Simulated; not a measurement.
# EuMn (CsCl type): the equilibrium volume, part 2 of 4

At what volume is EuMn (CsCl type) free of pressure? The start comes from a prototype table, not from a measured structure.

DFT PBE+U (U_eff = 6 eV on Eu 4f), scalar-relativistic, plane waves, PAW. Earlier steps stand in the parts before.

## (3) The same volume on a finer mesh

Input file input.yaml:

```yaml
crystal:
  lattice:
    - [3.65930571, 0.0, 0.0]
    - [0.0, 3.65930571, 0.0]
    - [0.0, 0.0, 3.65930571]
  atoms:
    - { symbol: Eu, position: [0.0, 0.0, 0.0], spin: 7.0 }
    - { symbol: Mn, position: [0.5, 0.5, 0.5], spin: 3.5 }
basis:
  ecutwfc: 420
  ecutrho_ratio: 4
kpoints:
  mp_grid: { grid: [8, 8, 8] }
hamiltonian:
  xc: pbe
  hubbard: { sites: [{ species: Eu, l: f, u_eff: 6.0 }] }
scf:
  occupations: { method: gaussian, width: 0.05 }
  lower_state_search: "off"
output:
  forces: true
  stress: true
  eigenvalues: true
  populations: true
  hubbard: { sites: [{ species: Eu, l: f }] }
magnetization:
  spin_polarized: true
checkpoint:
  read: start.run
  write: ck
  compress: false
  write_wavefunctions: false
  write_every: 100000
```

start.run holds the state that an earlier run reached from these same starting moments.

The run is started by

```sh
$ dft run input.yaml --threads 2 --pin off --max-ram 2662MiB --backend cpu --events-out ev --progress --plain --runs-dir out
```

Standard output:

```text
Warning: RAYON_NUM_THREADS=2 ignored (pool sized by the plan → 2); use --threads N
Eu: projections on atomic orbitals take those of the free atom [Kr 4d10] 4f7 5s2 5p6 5d0 6s2, of charge +0.00 (hamiltonian.pseudopotentials.projection_atoms); the dataset's partial waves leave at most 1.0e-3 of an orbital's norm unspanned inside its sphere
Mn: projections on atomic orbitals take those of the free atom [Ne] 3s2 3p6 3d5 4s2, of charge +0.00 (hamiltonian.pseudopotentials.projection_atoms); the dataset's partial waves leave at most 9.0e-7 of an orbital's norm unspanned inside its sphere
Engine: dft, aarch64-unknown-linux-gnu
Pseudopotentials: kind: paw
Pseudopotential: Eu, paw, valence charge 17, recommended cutoff 420 eV (normal), Eu.paw
Pseudopotential: Mn, paw, valence charge 15, recommended cutoff 420 eV (normal), Mn.paw
Functional definition: PBE
  parameter kappa = 0.804
  parameter beta = 0.06672455060314922
  exchange = pbe_x(kappa = kappa, mu = beta*pi^2/3)
  correlation = pbe_c(beta = beta)
Crystal: 2 atoms, lattice volume = 49.000 Å³
Basis set: ecut = 420 eV, 949 PW (Γ), exchange–correlation on 50×50×50 points (8 copies of the dense FFT grid, shifted against one another)
Bands: 26, of which v1, the nominal top of the filled ones, is band 16 counted from 1 (15 counted from 0)
Symmetry: 48 space group operations
Space group: Pm-3m (ITA 221), of the structure as read, at distance tolerance 3.7e-5 Å
Magnetic group: BNS 221.92 (UNI 1594), of the structure as read, at distance tolerance 3.7e-5 Å
k-points: 35 of 512
Non-local potential: Eu, projectors of the file, l = 0: 3, l = 1: 2, l = 2: 2, l = 3: 3
Non-local potential: Mn, projectors of the file, l = 0: 3, l = 1: 2, l = 2: 3, l = 3: 1
PAW form: soft (Blöchl's): semilocal exchange-correlation on the pseudo side does not see the compensation charge
PAW one-centre angular grid: Eu, 590 points (default); XC on 64 Gauss nodes
PAW one-centre angular grid: Mn, 590 points (default); XC on 64 Gauss nodes
Initial density: read from a saved state, or passed on in memory by an earlier SCF of this step, an earlier step, the calling program or the single point that the run made first
Stability of the state it starts from, as read at its close in the collinear treatment: not read negative (Ritz values of 1 − χ₀K, real part plus size of imaginary part, from 0.74 to 0.80, by its mixing steps under the symmetry group of the SCF that read it); its run was given moments
Starting moments: Σ|m| = 10.5 μB on 2 of 2 sites; this step starts from the density that it was given
Initial wavefunctions: pseudopotential atomic-orbital guess
Functional: x = pbe(κ = 0.804, μ = 0.2195149727645171), c = pbe(β = 0.06672455060314922)
iter 1 solved again at ethr=6.65e-6 eV; its pass at ethr=3.10e-3 eV (dr2=2.13e-3 eV) is discarded
SCF iter   1: F=—  HF=-12664.127370 eV  |F-HF|=—  |Δ(HF+E_count)|=         —  Δρ=3.97e-3 (↑2.79e-3 ↓3.97e-3)  dr2=2.14e-3  dr2_m=4.84e-3  M=3.602 μB ∫|m|=11.359 μB  β_m=0.30  ethr=6.65e-6  ⟨swp⟩=2.1  Hψ=10516  notcnv=0
preconditioner: auto → Kerker (q_TF=auto, 2.541 Å⁻¹)  [metal: Δε(μ)=0.007 eV  Ē_g=11.176 eV  σ=0.050 eV  W_gap=0.08  n_scr=18 (ndim 8)  ℏωp=24.9 eV  f_vac=0.000  D(μ)=1.43/eV (n_scr^D=6)]
spin=Collinear: Kerker preconditioning applied to the charge; magnetization (m = ρ↑ − ρ↓) channel mixes plain (no charge-response kernel on spin).
SCF iter   2: F=—  HF=-12664.128115 eV  |F-HF|=—  |Δ(HF+E_count)|=   7.44e-4  Δρ=2.85e-3 (↑2.85e-3 ↓2.38e-3)  dr2=2.47e-4  dr2_m=2.99e-3  M=3.615 μB ∫|m|=11.350 μB  β_m=0.57  ethr=6.65e-6  ⟨swp⟩=2.8  Hψ=2764  notcnv=0
SCF iter   3: F=—  HF=-12664.129363 eV  |F-HF|=—  |Δ(HF+E_count)|=   1.25e-3  Δρ=1.73e-3 (↑8.73e-4 ↓1.73e-3)  dr2=5.21e-4  dr2_m=7.11e-4  M=3.627 μB ∫|m|=11.349 μB  β_m=0.72  ethr=7.71e-7  ⟨swp⟩=2.1  Hψ=3535  notcnv=0
SCF iter   4: F=—  HF=-12664.129645 eV  |F-HF|=—  |Δ(HF+E_count)|=   2.81e-4  Δρ=2.49e-4 (↑2.16e-4 ↓2.49e-4)  dr2=1.27e-4  dr2_m=1.70e-6  M=3.641 μB ∫|m|=11.342 μB  β_m=0.68  ethr=7.71e-7  ⟨swp⟩=2.0  Hψ=2811  notcnv=0
SCF iter   5: F=—  HF=-12664.129631 eV  |F-HF|=—  |Δ(HF+E_count)|=   1.39e-5  Δρ=1.46e-4 (↑1.46e-4 ↓5.05e-5)  dr2=1.38e-5  dr2_m=2.30e-6  M=3.640 μB ∫|m|=11.342 μB  β_m=0.60  ethr=3.96e-7  ⟨swp⟩=2.1  Hψ=2333  notcnv=0
SCF iter   6: F=—  HF=-12664.129630 eV  |F-HF|=—  |Δ(HF+E_count)|=   9.94e-7  Δρ=3.88e-5 (↑2.71e-5 ↓3.88e-5)  dr2=1.16e-6  dr2_m=6.27e-8  M=3.640 μB ∫|m|=11.343 μB  β_m=0.80  ethr=4.32e-8  ⟨swp⟩=2.1  Hψ=2558  notcnv=0
SCF iter   7: F=-12664.129630 eV  HF=-12664.129630 eV  |F-HF|=2.03e-8  |Δ(HF+E_count)|=   3.76e-7  Δρ=1.14e-5 (↑8.48e-6 ↓1.14e-5)  dr2=9.54e-8  dr2_m=3.12e-8  M=3.640 μB ∫|m|=11.343 μB  ethr=3.13e-10  ⟨swp⟩=4.3  Hψ=8195  notcnv=0
SCF 1 converged in 7 iterations: F = -12664.129630 eV  dr2 = 9.54e-8
SCF converged after 7 iterations
Magnetization: 3.6398 μB (17.8199 up, 14.1801 down)
Absolute magnetization: 11.3433 μB (∫|ρ↑−ρ↓|, with the PAW one-centre terms)
Spin contamination: 3.8246 ħ² per cell (⟨S²⟩ above its minimum at these occupations)
Per-site moments (μB) at R_I (Å): [(7.031129308191837, 1.3072338283427989), (-3.8379057522862148, 1.3072338283427989)]
Free energy (F): -12664.129630 eV
Harris-Foulkes:  -12664.129630 eV  (|F-HF|=2.03e-8)
Internal energy: -12664.128045 eV  (E = F + TS)
E sigma→0 (E₀):  -12664.128838 eV
Entropy (-TS):   -0.001585 eV (-0.793 meV/atom)
Fermi energy:    12.233014 eV
--- Per-component energies (eV) ---
  E_band       = -274.072756
  E_kinetic    = 655.003029
  E_local      = -4016.462239  (includes V_loc(G=0)·N_el)
  E_nonlocal   = 724.854535
  E_hartree    = 1629.805135
  E_xc         = -289.426883
  E_vxc        = -346.340296  (∫ρ·V_xc dr)
  E_hubbard    = 0.251394  (on-site DFT+U / exact-exchange correction)
  E_vhub       = -20.299258  (the Hubbard potential's part of the band-sum identity)
  E_paw        = -7694.054844  (= ΣΔE_a)
  E_vpaw       = -530.429323  (= ΣTr[D̂ρ^β])
  E_aug_tail   = -0.000009  (compensation charges beyond the density's cutoff)
  E_ewald      = -3674.098162
  E_smearing   = -0.001585  (= −TS)
  E_closure    = 0.000000  (closes the sum)
  Σ components = -12664.129630   (vs F -12664.129630, Δ=0.00e0)
--- Forces (eV/Å), atoms counted from 1 ---
  atom   1  Eu    -0.00000000     0.00000000     0.00000000
  atom   2  Mn     0.00000000    -0.00000000    -0.00000000
  max |Σ_I F_I| component: 1.66e-28 eV/Å
--- Stress (GPa, compression-positive) ---
        2.658447       0.000000      -0.000000
        0.000000       2.658447       0.000000
        0.000000       0.000000       2.658447
  P = ⅓ Tr σ = 2.6584 GPa (26.584 kbar)
--- Band table (eV; the first three rows and the last of 70) ---
  k-point 0 ↑: bands = ["-64.9189", "-33.7419", "-33.7419", "-33.7419", "-28.0949", "-6.7963", "-6.7963", "-6.7963", "6.8574", "10.1768", "10.1768", "10.1768", "10.1809", "10.1809", "10.1809", "10.2774", "10.7328", "10.7328", "13.2900", "13.2900", "13.2900", "14.8987", "14.8987", "18.3649", "18.3649", "18.3649"]
  k-point 1 ↑: bands = ["-64.9190", "-33.7428", "-33.7417", "-33.7417", "-28.0908", "-6.8758", "-6.7899", "-6.7899", "7.1150", "10.0936", "10.1445", "10.1741", "10.1741", "10.1993", "10.1993", "10.2630", "10.8679", "10.9369", "13.2862", "13.2862", "13.3455", "14.7422", "14.9175", "17.1683", "17.1683", "18.3068"]
  k-point 2 ↑: bands = ["-64.9194", "-33.7449", "-33.7413", "-33.7413", "-28.0807", "-7.0617", "-6.7745", "-6.7745", "7.8221", "9.9724", "10.0873", "10.1627", "10.1627", "10.2296", "10.2508", "10.2508", "11.0866", "11.3994", "13.2906", "13.2906", "13.4830", "14.2970", "14.6733", "15.9344", "15.9344", "17.9931"]
  k-point 34 ↓: bands = ["-68.9473", "-37.7059", "-37.7059", "-37.7059", "-24.8289", "-4.7820", "-4.7820", "-4.7820", "9.6331", "9.6331", "9.6331", "10.3500", "10.3500", "11.6855", "11.6855", "11.6855", "14.3324", "19.9855", "19.9855", "19.9855", "20.9846", "20.9846", "20.9846", "21.2236", "21.2236", "21.2236"]
Occupation matrices written to <dir>
--- Löwdin populations: 2 sites ---
  site symbol       q [e]    m [muB]
     0     Eu     17.6123     7.6828
     1     Mn     14.2990    -4.0719
  spilling = 0.002773 (of n_electrons = 32.000000)
--- Occupation matrices: 1 shell (run DFT+U table (all-electron-ortho-atomic); ε = 4.14e-4) ---
  Eu0 f_4F: site group Oh (m-3m)
  Eu0 f_4F up     Tr n = 6.9247  λ = 0.987 0.987 0.987 0.990 0.991 0.991 0.991  [3× z(x2-y2) 0.33 (T2u 1.00) T2u(1.00) | xyz 1.00 (A2u 1.00) A2u(1.00) | 3× z3 0.33 (T1u 1.00) T1u(1.00)]
  Eu0 f_4F dn     Tr n = 0.0093  λ = 0.001 0.001 0.001 0.001 0.001 0.001 0.002  [7× z3 0.14 (T1u 0.43) T1u(0.43)]
  Tr n, λ and their labels are of the run-group-symmetrised matrices; stabiliser: 48 of 96 elements of G0×{1,Θ} (closed), max defect 3.9e-15 at τ = 8.8e-5
```

Wall time 3.6 s (2 threads of Arm Neoverse V2, shared host); peak memory 0.42 GiB.

Result: volume 24.500 Å³/atom, pressure 2.66 GPa, no gap, spin moments in the atoms' spheres Eu 7.03; Mn -3.84 μB.

## (4) Stepping to 24.934 Å³/atom

Input file input.yaml:

```yaml
crystal:
  lattice:
    - [3.6807971752, 0.0, 0.0]
    - [0.0, 3.6807971752, 0.0]
    - [0.0, 0.0, 3.6807971752]
  atoms:
    - { symbol: Eu, position: [0.0, 0.0, 0.0], spin: 7.73 }
    - { symbol: Mn, position: [0.5, 0.5, 0.5], spin: -4.22 }
basis:
  ecutwfc: 420
  ecutrho_ratio: 4
kpoints:
  mp_grid: { grid: [8, 8, 8] }
hamiltonian:
  xc: pbe
  hubbard:
    sites:
      - { species: Eu, l: f, u_eff: 6.0, starting_ns: start.occupation_matrices }
    ns_hold: { iters: 6 }
scf:
  occupations: { method: gaussian, width: 0.05 }
  lower_state_search: "off"
output:
  forces: true
  stress: true
  eigenvalues: true
  populations: true
  hubbard: { sites: [{ species: Eu, l: f }] }
magnetization:
  spin_polarized: true
```

The open shells start from the occupation matrices of the run at the neighbouring geometry (file start.occupation_matrices).

The run is started by

```sh
$ dft run input.yaml --threads 2 --pin off --max-ram 2662MiB --backend cpu --events-out ev --progress --plain --runs-dir out
```

Standard output:

```text
Warning: RAYON_NUM_THREADS=2 ignored (pool sized by the plan → 2); use --threads N
Eu: projections on atomic orbitals take those of the free atom [Kr 4d10] 4f7 5s2 5p6 5d0 6s2, of charge +0.00 (hamiltonian.pseudopotentials.projection_atoms); the dataset's partial waves leave at most 1.0e-3 of an orbital's norm unspanned inside its sphere
Mn: projections on atomic orbitals take those of the free atom [Ne] 3s2 3p6 3d5 4s2, of charge +0.00 (hamiltonian.pseudopotentials.projection_atoms); the dataset's partial waves leave at most 9.0e-7 of an orbital's norm unspanned inside its sphere
hamiltonian.hubbard.sites[].starting_ns: atoms 0 take their starting occupation matrices from start.occupation_matrices, whose run converged (SHA-256 )
[... 9 set-up lines as earlier in the session ...]
Crystal: 2 atoms, lattice volume = 49.868 Å³
Basis set: ecut = 420 eV, 949 PW (Γ), exchange–correlation on 50×50×50 points (8 copies of the dense FFT grid, shifted against one another)
Bands: 27, of which v1, the nominal top of the filled ones, is band 16 counted from 1 (15 counted from 0)
[... 2 set-up lines as earlier in the session ...]
Magnetic group: BNS 221.92 (UNI 1594), of the structure as read, at distance tolerance 3.7e-5 Å
k-points: 35 of 512
[... 6 set-up lines as earlier in the session ...]
Starting moments: Σ|m| = 11.95 μB on 2 of 2 sites
[... 2 set-up lines as earlier in the session ...]
SCF iter   1: F=—  HF=-12661.905577 eV  |F-HF|=—  |Δ(HF+E_count)|=         —  Δρ=2.66e-1 (↑2.66e-1 ↓2.02e-1)  dr2=2.07e0  dr2_m=2.49e1  M=3.769 μB ∫|m|=11.614 μB  β_m=1.00  ethr=3.10e-3  ⟨swp⟩=4.8  Hψ=6959  notcnv=0  defer=1
preconditioner: auto → Kerker (q_TF=auto, 2.534 Å⁻¹)  [metal: Δε(μ)=0.029 eV  Ē_g=11.205 eV  σ=0.050 eV  W_gap=0.32  n_scr=18 (ndim 8)  ℏωp=24.7 eV  f_vac=0.000  D(μ)=2.35/eV (n_scr^D=18)]
spin=Collinear: Kerker preconditioning applied to the charge; magnetization (m = ρ↑ − ρ↓) channel mixes plain (no charge-response kernel on spin).
SCF iter   2: F=—  HF=-12656.683447 eV  |F-HF|=—  |Δ(HF+E_count)|=    5.22e0  Δρ=4.57e-2 (↑4.57e-2 ↓1.93e-2)  dr2=4.39e-1  dr2_m=4.47e-1  M=3.645 μB ∫|m|=11.554 μB  β_m=1.00  ethr=3.10e-3  ⟨swp⟩=2.9  Hψ=4327  notcnv=0  defer=350
preconditioner: auto → Resta (q_TF=auto, 2.534 Å⁻¹)  ε∞=5.8  [insulator: Δε(μ)=0.050 eV  Ē_g=11.206 eV  σ=0.050 eV  W_gap=0.51  n_scr=18 (ndim 8)  ℏωp=24.7 eV  f_vac=0.000  D(μ)=1.37/eV (n_scr^D=6)  ε∞_Penn≈5.8]
spin=Collinear: Resta preconditioning applied to the charge; magnetization (m = ρ↑ − ρ↓) channel mixes plain (no charge-response kernel on spin).
SCF iter   3: F=—  HF=-12659.029355 eV  |F-HF|=—  |Δ(HF+E_count)|=    2.35e0  Δρ=1.04e-2 (↑1.04e-2 ↓4.38e-3)  dr2=7.29e-2  dr2_m=8.13e-3  M=3.628 μB ∫|m|=11.471 μB  β_m=0.30  ethr=1.37e-3  ⟨swp⟩=3.0  Hψ=3302  notcnv=0  defer=356
SCF iter   4: F=—  HF=-12661.646234 eV  |F-HF|=—  |Δ(HF+E_count)|=    2.62e0  Δρ=6.37e-3 (↑5.94e-3 ↓6.37e-3)  dr2=3.39e-2  dr2_m=1.01e-2  M=3.621 μB ∫|m|=11.449 μB  β_m=0.30  ethr=2.28e-4  ⟨swp⟩=2.6  Hψ=2949  notcnv=0  defer=360
SCF iter   5: F=—  HF=-12662.920737 eV  |F-HF|=—  |Δ(HF+E_count)|=    1.27e0  Δρ=8.52e-3 (↑8.52e-3 ↓5.99e-3)  dr2=6.11e-3  dr2_m=2.22e-2  M=3.611 μB ∫|m|=11.397 μB  β_m=0.30  ethr=1.06e-4  ⟨swp⟩=2.6  Hψ=2997  notcnv=0  defer=358
SCF iter   6: F=—  HF=-12663.569912 eV  |F-HF|=—  |Δ(HF+E_count)|=   6.49e-1  Δρ=6.32e-3 (↑3.06e-3 ↓6.32e-3)  dr2=9.74e-3  dr2_m=8.61e-3  M=3.626 μB ∫|m|=11.417 μB  β_m=1.00  ethr=1.91e-5  ⟨swp⟩=2.9  Hψ=3627  notcnv=0  defer=357
SCF iter   7: F=—  HF=-12663.900321 eV  |F-HF|=—  |Δ(HF+E_count)|=   3.30e-1  Δρ=1.88e-3 (↑1.88e-3 ↓1.71e-3)  dr2=3.92e-4  dr2_m=1.38e-3  M=3.627 μB ∫|m|=11.396 μB  β_m=0.30  ethr=1.91e-5  ⟨swp⟩=2.4  Hψ=2946  notcnv=0  defer=356
Mixer restart at iter 7: flushing history
SCF iter   8: F=—  HF=-12664.028350 eV  |F-HF|=—  |Δ(HF+E_count)|=         —  Δρ=1.77e-3 (↑1.73e-3 ↓1.77e-3)  dr2=1.17e-4  dr2_m=1.39e-3  M=3.628 μB ∫|m|=11.392 μB  β_m=0.30  ethr=1.23e-6  ⟨swp⟩=2.5  Hψ=3118  notcnv=0  defer=354
Mixer restart at iter 8: flushing history
spin-set hold released at iteration 8 (site moments contracting): the magnetisation degrees of freedom join the quasi-Newton model from the next iteration; the mixer history was flushed
SCF iter   9: F=—  HF=-12664.085013 eV  |F-HF|=—  |Δ(HF+E_count)|=   5.67e-2  Δρ=1.71e-3 (↑1.46e-3 ↓1.71e-3)  dr2=5.20e-5  dr2_m=1.14e-3  M=3.630 μB ∫|m|=11.390 μB  β_m=0.65  ethr=3.66e-7  ⟨swp⟩=2.9  Hψ=3100  notcnv=0  defer=354
SCF iter  10: F=—  HF=-12664.142275 eV  |F-HF|=—  |Δ(HF+E_count)|=   5.73e-2  Δρ=1.58e-3 (↑1.58e-3 ↓5.18e-4)  dr2=1.14e-3  dr2_m=4.02e-4  M=3.636 μB ∫|m|=11.377 μB  β_m=0.69  ethr=1.62e-7  ⟨swp⟩=3.2  Hψ=4126  notcnv=0  defer=354
SCF iter  11: F=—  HF=-12664.142207 eV  |F-HF|=—  |Δ(HF+E_count)|=   6.74e-5  Δρ=7.73e-4 (↑3.97e-4 ↓7.73e-4)  dr2=5.75e-4  dr2_m=3.08e-5  M=3.634 μB ∫|m|=11.385 μB  β_m=0.65  ethr=1.62e-7  ⟨swp⟩=2.8  Hψ=3228  notcnv=0  defer=354
SCF iter  12: F=—  HF=-12664.142179 eV  |F-HF|=—  |Δ(HF+E_count)|=   2.80e-5  Δρ=2.69e-4 (↑2.69e-4 ↓1.60e-4)  dr2=5.62e-5  dr2_m=5.43e-6  M=3.637 μB ∫|m|=11.382 μB  β_m=0.55  ethr=1.62e-7  ⟨swp⟩=2.0  Hψ=2824  notcnv=0  defer=354
SCF iter  13: F=—  HF=-12664.142162 eV  |F-HF|=—  |Δ(HF+E_count)|=   1.73e-5  Δρ=8.57e-5 (↑5.80e-5 ↓8.57e-5)  dr2=4.99e-7  dr2_m=2.30e-6  M=3.636 μB ∫|m|=11.381 μB  β_m=0.66  ethr=1.62e-7  ⟨swp⟩=2.1  Hψ=2341  notcnv=0  defer=352
SCF iter  14: F=—  HF=-12664.142163 eV  |F-HF|=—  |Δ(HF+E_count)|=   9.18e-7  Δρ=2.91e-5 (↑1.69e-5 ↓2.91e-5)  dr2=1.35e-7  dr2_m=2.20e-7  M=3.636 μB ∫|m|=11.381 μB  β_m=0.83  ethr=1.56e-9  ⟨swp⟩=2.1  Hψ=2461  notcnv=0  defer=352
SCF iter  15: F=-12664.142163 eV  HF=-12664.142163 eV  |F-HF|=2.06e-9  |Δ(HF+E_count)|=   1.22e-7  Δρ=4.19e-6 (↑3.50e-6 ↓4.19e-6)  dr2=2.86e-9  dr2_m=6.26e-9  M=3.636 μB ∫|m|=11.381 μB  ethr=3.13e-10  ⟨swp⟩=11.8  Hψ=10400  notcnv=0
SCF 1 converged in 15 iterations: F = -12664.142163 eV  dr2 = 2.86e-9
SCF converged after 15 iterations
Magnetization: 3.6360 μB (17.8180 up, 14.1820 down)
Absolute magnetization: 11.3807 μB (∫|ρ↑−ρ↓|, with the PAW one-centre terms)
Spin contamination: 3.8464 ħ² per cell (⟨S²⟩ above its minimum at these occupations)
Per-site moments (μB) at R_I (Å): [(7.041253789598477, 1.3149113422092455), (-3.8589233047875795, 1.3149113422092455)]
Free energy (F): -12664.142163 eV
Harris-Foulkes:  -12664.142163 eV  (|F-HF|=2.06e-9)
Internal energy: -12664.140483 eV  (E = F + TS)
E sigma→0 (E₀):  -12664.141323 eV
Entropy (-TS):   -0.001680 eV (-0.840 meV/atom)
Fermi energy:    11.989224 eV
--- Per-component energies (eV) ---
  E_band       = -282.171397
  E_kinetic    = 654.357907
  E_local      = -4051.156449  (includes V_loc(G=0)·N_el)
  E_nonlocal   = 725.305948
  E_hartree    = 1643.187418
  E_xc         = -289.122089
  E_vxc        = -345.930002  (∫ρ·V_xc dr)
  E_hubbard    = 0.240364  (on-site DFT+U / exact-exchange correction)
  E_vhub       = -20.329782  (the Hubbard potential's part of the band-sum identity)
  E_paw        = -7694.307762  (= ΣΔE_a)
  E_vpaw       = -530.793983  (= ΣTr[D̂ρ^β])
  E_aug_tail   = -0.000009  (compensation charges beyond the density's cutoff)
  E_ewald      = -3652.645811
  E_smearing   = -0.001680  (= −TS)
  E_closure    = 0.000000  (closes the sum)
  Σ components = -12664.142163   (vs F -12664.142163, Δ=0.00e0)
--- Specified on-site occupations, and those of the state reported ---
  electrons in the specified blocks: 6.9340 specified, 6.9368 found
  site 0 (l=f) ↑: largest change of an orbital's occupation 0.0006; electrons 6.9247 specified, 6.9280 found; spectral distance 0.0013
  site 0 (l=f) ↓: largest change of an orbital's occupation 0.0001; electrons 0.0093 specified, 0.0089 found; spectral distance 0.0002
--- Forces (eV/Å), atoms counted from 1 ---
  atom   1  Eu    -0.00000000     0.00000000    -0.00000000
  atom   2  Mn     0.00000000    -0.00000000     0.00000000
  max |Σ_I F_I| component: 8.05e-29 eV/Å
--- Stress (GPa, compression-positive) ---
        1.969703       0.000000       0.000000
        0.000000       1.969703       0.000000
        0.000000       0.000000       1.969703
  P = ⅓ Tr σ = 1.9697 GPa (19.697 kbar)
--- Band table (eV; the first three rows and the last of 70) ---
  k-point 0 ↑: bands = ["-65.1647", "-33.9877", "-33.9877", "-33.9877", "-28.3551", "-7.0644", "-7.0644", "-7.0644", "6.6390", "9.9223", "9.9223", "9.9223", "9.9268", "9.9268", "9.9268", "10.0203", "10.5366", "10.5366", "13.0478", "13.0478", "13.0478", "14.6254", "14.6254", "18.0341", "18.0341", "18.0341", "18.7072"]
  k-point 1 ↑: bands = ["-65.1648", "-33.9885", "-33.9875", "-33.9875", "-28.3513", "-7.1394", "-7.0583", "-7.0583", "6.8915", "9.8474", "9.8917", "9.9200", "9.9200", "9.9445", "9.9445", "10.0066", "10.6643", "10.7311", "13.0432", "13.0432", "13.1016", "14.4726", "14.6399", "16.8510", "16.8510", "17.9779", "18.1118"]
  k-point 2 ↑: bands = ["-65.1652", "-33.9904", "-33.9872", "-33.9872", "-28.3420", "-7.3153", "-7.0437", "-7.0437", "7.5871", "9.7317", "9.8362", "9.9095", "9.9095", "9.9749", "9.9945", "9.9945", "10.8643", "11.1832", "13.0456", "13.0456", "13.2351", "14.0375", "14.3858", "15.6412", "15.6412", "17.6485", "17.8370"]
  k-point 34 ↓: bands = ["-69.2137", "-37.9714", "-37.9714", "-37.9714", "-25.0924", "-5.0260", "-5.0260", "-5.0260", "9.3708", "9.3708", "9.3708", "10.0766", "10.0766", "11.4713", "11.4713", "11.4713", "14.0036", "19.6360", "19.6360", "19.6360", "20.7308", "20.7308", "20.7308", "20.9231", "20.9231", "20.9231", "20.9836"]
Occupation matrices written to <dir>
--- Löwdin populations: 2 sites ---
  site symbol       q [e]    m [muB]
     0     Eu     17.6048     7.6975
     1     Mn     14.3037    -4.0925
  spilling = 0.002859 (of n_electrons = 32.000000)
--- Occupation matrices: 1 shell (run DFT+U table (all-electron-ortho-atomic); ε = 1.03e-4) ---
  Eu0 f_4F: site group Oh (m-3m)
  Eu0 f_4F up     Tr n = 6.9280  λ = 0.988 0.988 0.988 0.990 0.992 0.992 0.992  [3× z(x2-y2) 0.33 (T2u 1.00) T2u(1.00) | xyz 1.00 (A2u 1.00) A2u(1.00) | 3× z3 0.33 (T1u 1.00) T1u(1.00)]
  Eu0 f_4F dn     Tr n = 0.0089  λ = 0.001 0.001 0.001 0.001 0.001 0.001 0.002  [3× z3 0.33 (T1u 1.00) T1u(1.00) | 3× z(x2-y2) 0.33 (T2u 1.00) T2u(1.00) | xyz 1.00 (A2u 1.00) A2u(1.00)]
  specified occupation → Eu0 f_4F up: matrix, ‖Δ‖_F = 0.0013, Tr Δ = -0.0033, displaced = 0.0016, d_λ = 0.0013; orbital distance = 0.0000
  specified occupation → Eu0 f_4F dn: matrix, ‖Δ‖_F = 0.0002, Tr Δ = +0.0005, displaced = 0.0002, d_λ = 0.0002; orbital distance = 0.0000
  Tr n, λ and their labels are of the run-group-symmetrised matrices; stabiliser: 48 of 96 elements of G0×{1,Θ} (closed), max defect 3.9e-15 at τ = 2.2e-5
```

Run time: 5.3 s. Hardware: 2 threads of Arm Neoverse V2, shared host; peak memory 0.43 GiB.

In short: volume 24.934 Å³/atom, pressure 1.97 GPa, metallic, spin moments in the atoms' spheres Eu 7.04; Mn -3.86 μB.

(Part 2 of 4 ends here.)
